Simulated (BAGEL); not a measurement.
**C3H8Si (SMILES CC(C)[SiH]): RI-MP2/6-31G(d) (density fitting with cc-pvqz-jkfit, spherical functions)**

What is the energy change on altering one bond length of C3H8Si at RI-MP2/6-31G* (density fitting with cc-pvqz-jkfit, spherical functions)? 

Program for the calculation: BAGEL 1.2.2.

4 further runs of the same task are left out: 4 set aside as unsound or not needed.

## 1. The molecule

C3H8Si has 12 atoms, charge 0, and is taken as a singlet. As SMILES, `CC(C)[SiH]`. The coordinates come from a PBE0-D4/def2-TZVP relaxation. This is one conformer, not always the lowest.

Bond lengths: C1–C2 1.513 Å, C2–C3 1.532 Å, C2–Si4 1.900 Å, C1–H5 1.093 Å, C1–H6 1.093 Å, C1–H7 1.096 Å, C2–H8 1.091 Å, C3–H9 1.089 Å, C3–H10 1.146 Å, C3–H11 1.090 Å, Si4–H12 1.529 Å. Some angles: C1–C2–C3 114.4°, C1–C2–Si4 122.7°, C3–C2–Si4 84.0°, C1–C2–H8 111.2°, C3–C2–H8 110.2°, Si4–C2–H8 111.4°, C2–C1–H5 111.1°, C2–C1–H6 110.7°, C2–C1–H7 112.0°, C2–C3–H9 112.0°.

## 2. A single-point energy at RI-MP2/6-31G(d) (density fitting with cc-pvqz-jkfit, spherical functions)

job.json reads:

```json
{ "bagel": [

{
  "title": "molecule",
  "basis": "6-31gs.json",
  "df_basis": "cc-pvqz-jkfit",
  "angstrom": true,
  "geometry": [
    { "atom": "C", "xyz": [      -0.253100,       0.907000,      -1.062800 ] },
    { "atom": "C", "xyz": [       0.097600,      -0.436300,      -0.460200 ] },
    { "atom": "C", "xyz": [       0.789900,      -0.357500,       0.904100 ] },
    { "atom": "Si", "xyz": [      -1.169000,      -1.505700,       0.467600 ] },
    { "atom": "H", "xyz": [      -0.840100,       0.787500,      -1.976500 ] },
    { "atom": "H", "xyz": [      -0.850600,       1.498900,      -0.364400 ] },
    { "atom": "H", "xyz": [       0.640200,       1.486400,      -1.322400 ] },
    { "atom": "H", "xyz": [       0.694200,      -1.034400,      -1.150400 ] },
    { "atom": "H", "xyz": [       0.750400,       0.645900,       1.325000 ] },
    { "atom": "H", "xyz": [       0.284700,      -1.010900,       1.698600 ] },
    { "atom": "H", "xyz": [       1.807500,      -0.747500,       0.908500 ] },
    { "atom": "H", "xyz": [      -1.874800,      -0.288600,       1.067000 ] }
  ]
},

{
  "title": "hf",
  "charge": 0
},

{
  "title": "mp2",
  "charge": 0,
  "ncore": 8
}

]}
```

The basis set 6-31G* is read from a file made from the Basis Set Exchange's data (not shown).

Command:

```
$ BAGEL_NUM_THREADS=1 BAGEL job.json > job.out
```

What it wrote:

```text
* using 1 threads per process

  ===============================================================
  ===============================================================

  *** Geometry ***

  { "atom" : "C", "xyz" : [     -0.478290,      1.713982,     -2.008401 ] },
  { "atom" : "C", "xyz" : [      0.184437,     -0.824488,     -0.869652 ] },
  { "atom" : "C", "xyz" : [      1.492695,     -0.675577,      1.708501 ] },
  { "atom" : "Si", "xyz" : [     -2.209090,     -2.845361,      0.883636 ] },
  { "atom" : "H", "xyz" : [     -1.587559,      1.488159,     -3.735044 ] },
  { "atom" : "H", "xyz" : [     -1.607401,      2.832510,     -0.688616 ] },
  { "atom" : "H", "xyz" : [      1.209803,      2.808889,     -2.498974 ] },
  { "atom" : "H", "xyz" : [      1.311848,     -1.954733,     -2.173941 ] },
  { "atom" : "H", "xyz" : [      1.418050,      1.220574,      2.503887 ] },
  { "atom" : "H", "xyz" : [      0.538005,     -1.910324,      3.209889 ] },
  { "atom" : "H", "xyz" : [      3.415680,     -1.412570,      1.716816 ] },
  { "atom" : "H", "xyz" : [     -3.542859,     -0.545375,      2.016338 ] },

  Number of auxiliary basis functions:      874

  Since a DF basis is specified, we compute 2- and 3-index integrals:
    o Being stored without compression. Storage requirement is 0.040 GB

  Number of basis functions:       76
  Number of electrons      :       40

    * METHOD: MOLECULE                             0.64

  *** RHF ***

  === Nuclear Repulsion ===
   159.9909730786

      * DIIS with orbital gradients will be used.

  === RHF iteration (6-31gs.json) ===
      0       -406.97669714          0.01508194           0.09
      1       -407.07415459          0.00665061           0.08
      2       -407.09374608          0.00188467           0.09
      3       -407.09579475          0.00026938           0.08
      4       -407.09586110          0.00010474           0.08
      5       -407.09587778          0.00003136           0.08
      6       -407.09587987          0.00001096           0.08
      7       -407.09588016          0.00000380           0.09
      8       -407.09588019          0.00000138           0.09
      9       -407.09588019          0.00000051           0.09
     10       -407.09588020          0.00000019           0.09
     11       -407.09588020          0.00000008           0.08
     12       -407.09588020          0.00000002           0.08
     13       -407.09588020          0.00000001           0.08
    * SCF iteration converged.

    * Permanent dipole moment:
           (   -0.534632,    -0.487960,     0.100096) a.u.

    * METHOD: HF                                   1.37

  *** RHF ***

  === Nuclear Repulsion ===
   159.9909730786

      * DIIS with orbital gradients will be used.

  === RHF iteration (6-31gs.json) ===
      0       -407.09588020          0.00000001           0.09
    * SCF iteration converged.

    * Permanent dipole moment:
           (   -0.534632,    -0.487961,     0.100096) a.u.

  === DF-MP2 calculation ===

    * freezing 8 orbitals
    * 3-index integral transformation done
    * assembly done

      MP2 correlation energy:   -0.4700431871      0.05

      MP2 total energy:       -407.5659233824

    * METHOD: MP2                                  0.26

  ===============================================================
```

Run time: 2.5 s. Hardware: 1 thread of Intel Xeon 6975P-C (Granite Rapids), shared host; peak memory 0.17 GiB.

## 3. The distorted shape

mp2.json reads:

```json
{ "bagel": [

{
  "title": "molecule",
  "basis": "6-31gs.json",
  "df_basis": "cc-pvqz-jkfit",
  "angstrom": true,
  "geometry": [
    { "atom": "C", "xyz": [      -0.041357,       0.541865,      -1.242623 ] },
    { "atom": "C", "xyz": [       0.309343,      -0.801435,      -0.640023 ] },
    { "atom": "C", "xyz": [       1.001643,      -0.722635,       0.724277 ] },
    { "atom": "Si", "xyz": [      -0.957257,      -1.870835,       0.287777 ] },
    { "atom": "H", "xyz": [      -0.628357,       0.422365,      -2.156323 ] },
    { "atom": "H", "xyz": [      -0.638857,       1.133765,      -0.544223 ] },
    { "atom": "H", "xyz": [       0.851943,       1.121265,      -1.502223 ] },
    { "atom": "H", "xyz": [       0.905943,      -1.399535,      -1.330223 ] },
    { "atom": "H", "xyz": [       0.962143,       0.280765,       1.145177 ] },
    { "atom": "H", "xyz": [       0.496443,      -1.376035,       1.518777 ] },
    { "atom": "H", "xyz": [       2.019243,      -1.112635,       0.728677 ] },
    { "atom": "H", "xyz": [      -1.874800,      -0.288600,       1.067000 ] }
  ]
},

{
  "title": "hf",
  "charge": 0
},

{
  "title": "mp2",
  "charge": 0,
  "ncore": 8
}

]}
```

The basis set 6-31G* is read from a file made from the Basis Set Exchange's data (not shown).

Command:

```
$ BAGEL_NUM_THREADS=1 BAGEL mp2.json > mp2.out
```

What it wrote:

```text
* using 1 threads per process

  ===============================================================
  ===============================================================

  *** Geometry ***

  { "atom" : "C", "xyz" : [     -0.078153,      1.023976,     -2.348217 ] },
  { "atom" : "C", "xyz" : [      0.584574,     -1.514493,     -1.209468 ] },
  { "atom" : "C", "xyz" : [      1.892831,     -1.365582,      1.368685 ] },
  { "atom" : "Si", "xyz" : [     -1.808954,     -3.535366,      0.543820 ] },
  { "atom" : "H", "xyz" : [     -1.187423,      0.798154,     -4.074860 ] },
  { "atom" : "H", "xyz" : [     -1.207265,      2.142505,     -1.028432 ] },
  { "atom" : "H", "xyz" : [      1.609939,      2.118884,     -2.838790 ] },
  { "atom" : "H", "xyz" : [      1.711984,     -2.644738,     -2.513757 ] },
  { "atom" : "H", "xyz" : [      1.818187,      0.530569,      2.164071 ] },
  { "atom" : "H", "xyz" : [      0.938141,     -2.600329,      2.870073 ] },
  { "atom" : "H", "xyz" : [      3.815816,     -2.102575,      1.377000 ] },
  { "atom" : "H", "xyz" : [     -3.542859,     -0.545375,      2.016338 ] },

  Number of auxiliary basis functions:      874

  Since a DF basis is specified, we compute 2- and 3-index integrals:
    o Being stored without compression. Storage requirement is 0.040 GB

  Number of basis functions:       76
  Number of electrons      :       40

    * METHOD: MOLECULE                             0.63

  *** RHF ***

  === Nuclear Repulsion ===
   158.5152670340

      * DIIS with orbital gradients will be used.

  === RHF iteration (6-31gs.json) ===
      0       -406.93591460          0.01505872           0.09
      1       -407.03653074          0.00678655           0.08
      2       -407.05687737          0.00183927           0.10
      3       -407.05893840          0.00028758           0.09
      4       -407.05901344          0.00010702           0.09
      5       -407.05903086          0.00003039           0.09
      6       -407.05903276          0.00000910           0.08
      7       -407.05903293          0.00000353           0.08
      8       -407.05903296          0.00000128           0.08
      9       -407.05903296          0.00000049           0.09
     10       -407.05903296          0.00000019           0.09
     11       -407.05903296          0.00000007           0.09
     12       -407.05903296          0.00000002           0.09
     13       -407.05903296          0.00000001           0.09
    * SCF iteration converged.

    * Permanent dipole moment:
           (   -0.863676,    -0.078089,     0.339500) a.u.

    * METHOD: HF                                   1.40

  *** RHF ***

  === Nuclear Repulsion ===
   158.5152670340

      * DIIS with orbital gradients will be used.

  === RHF iteration (6-31gs.json) ===
      0       -407.05903296          0.00000000           0.09
    * SCF iteration converged.

    * Permanent dipole moment:
           (   -0.863676,    -0.078090,     0.339500) a.u.

  === DF-MP2 calculation ===

    * freezing 8 orbitals
    * 3-index integral transformation done
    * assembly done

      MP2 correlation energy:   -0.4736153726      0.05

      MP2 total energy:       -407.5326483330

    * METHOD: MP2                                  0.25

  ===============================================================
```

Wall time 2.5 s (1 thread of Intel Xeon 6975P-C (Granite Rapids), shared host); peak memory 0.17 GiB.

## 4. Results

Level: RI-MP2/6-31G* (density fitting with cc-pvqz-jkfit, spherical functions), 8 core orbitals frozen.

| quantity | value |
| --- | --- |
| first shape: total energy | -407.56592 Eh |
| first shape: correlation energy (8 core orbitals frozen) | -470.0 mEh |
| distorted shape: total energy | -407.53265 Eh |
| distorted shape: correlation energy (8 core orbitals frozen) | -473.6 mEh |
| energy change with the Si4–H12 bond stretched from 1.529 to 1.988 Å | 0.905 eV |

**Reading.** With the Si4–H12 bond stretched from 1.529 to 1.988 Å the energy rises by 0.91 eV (87.4 kJ/mol). The first shape isn't relaxed at this level, so the change isn't measured from a minimum.
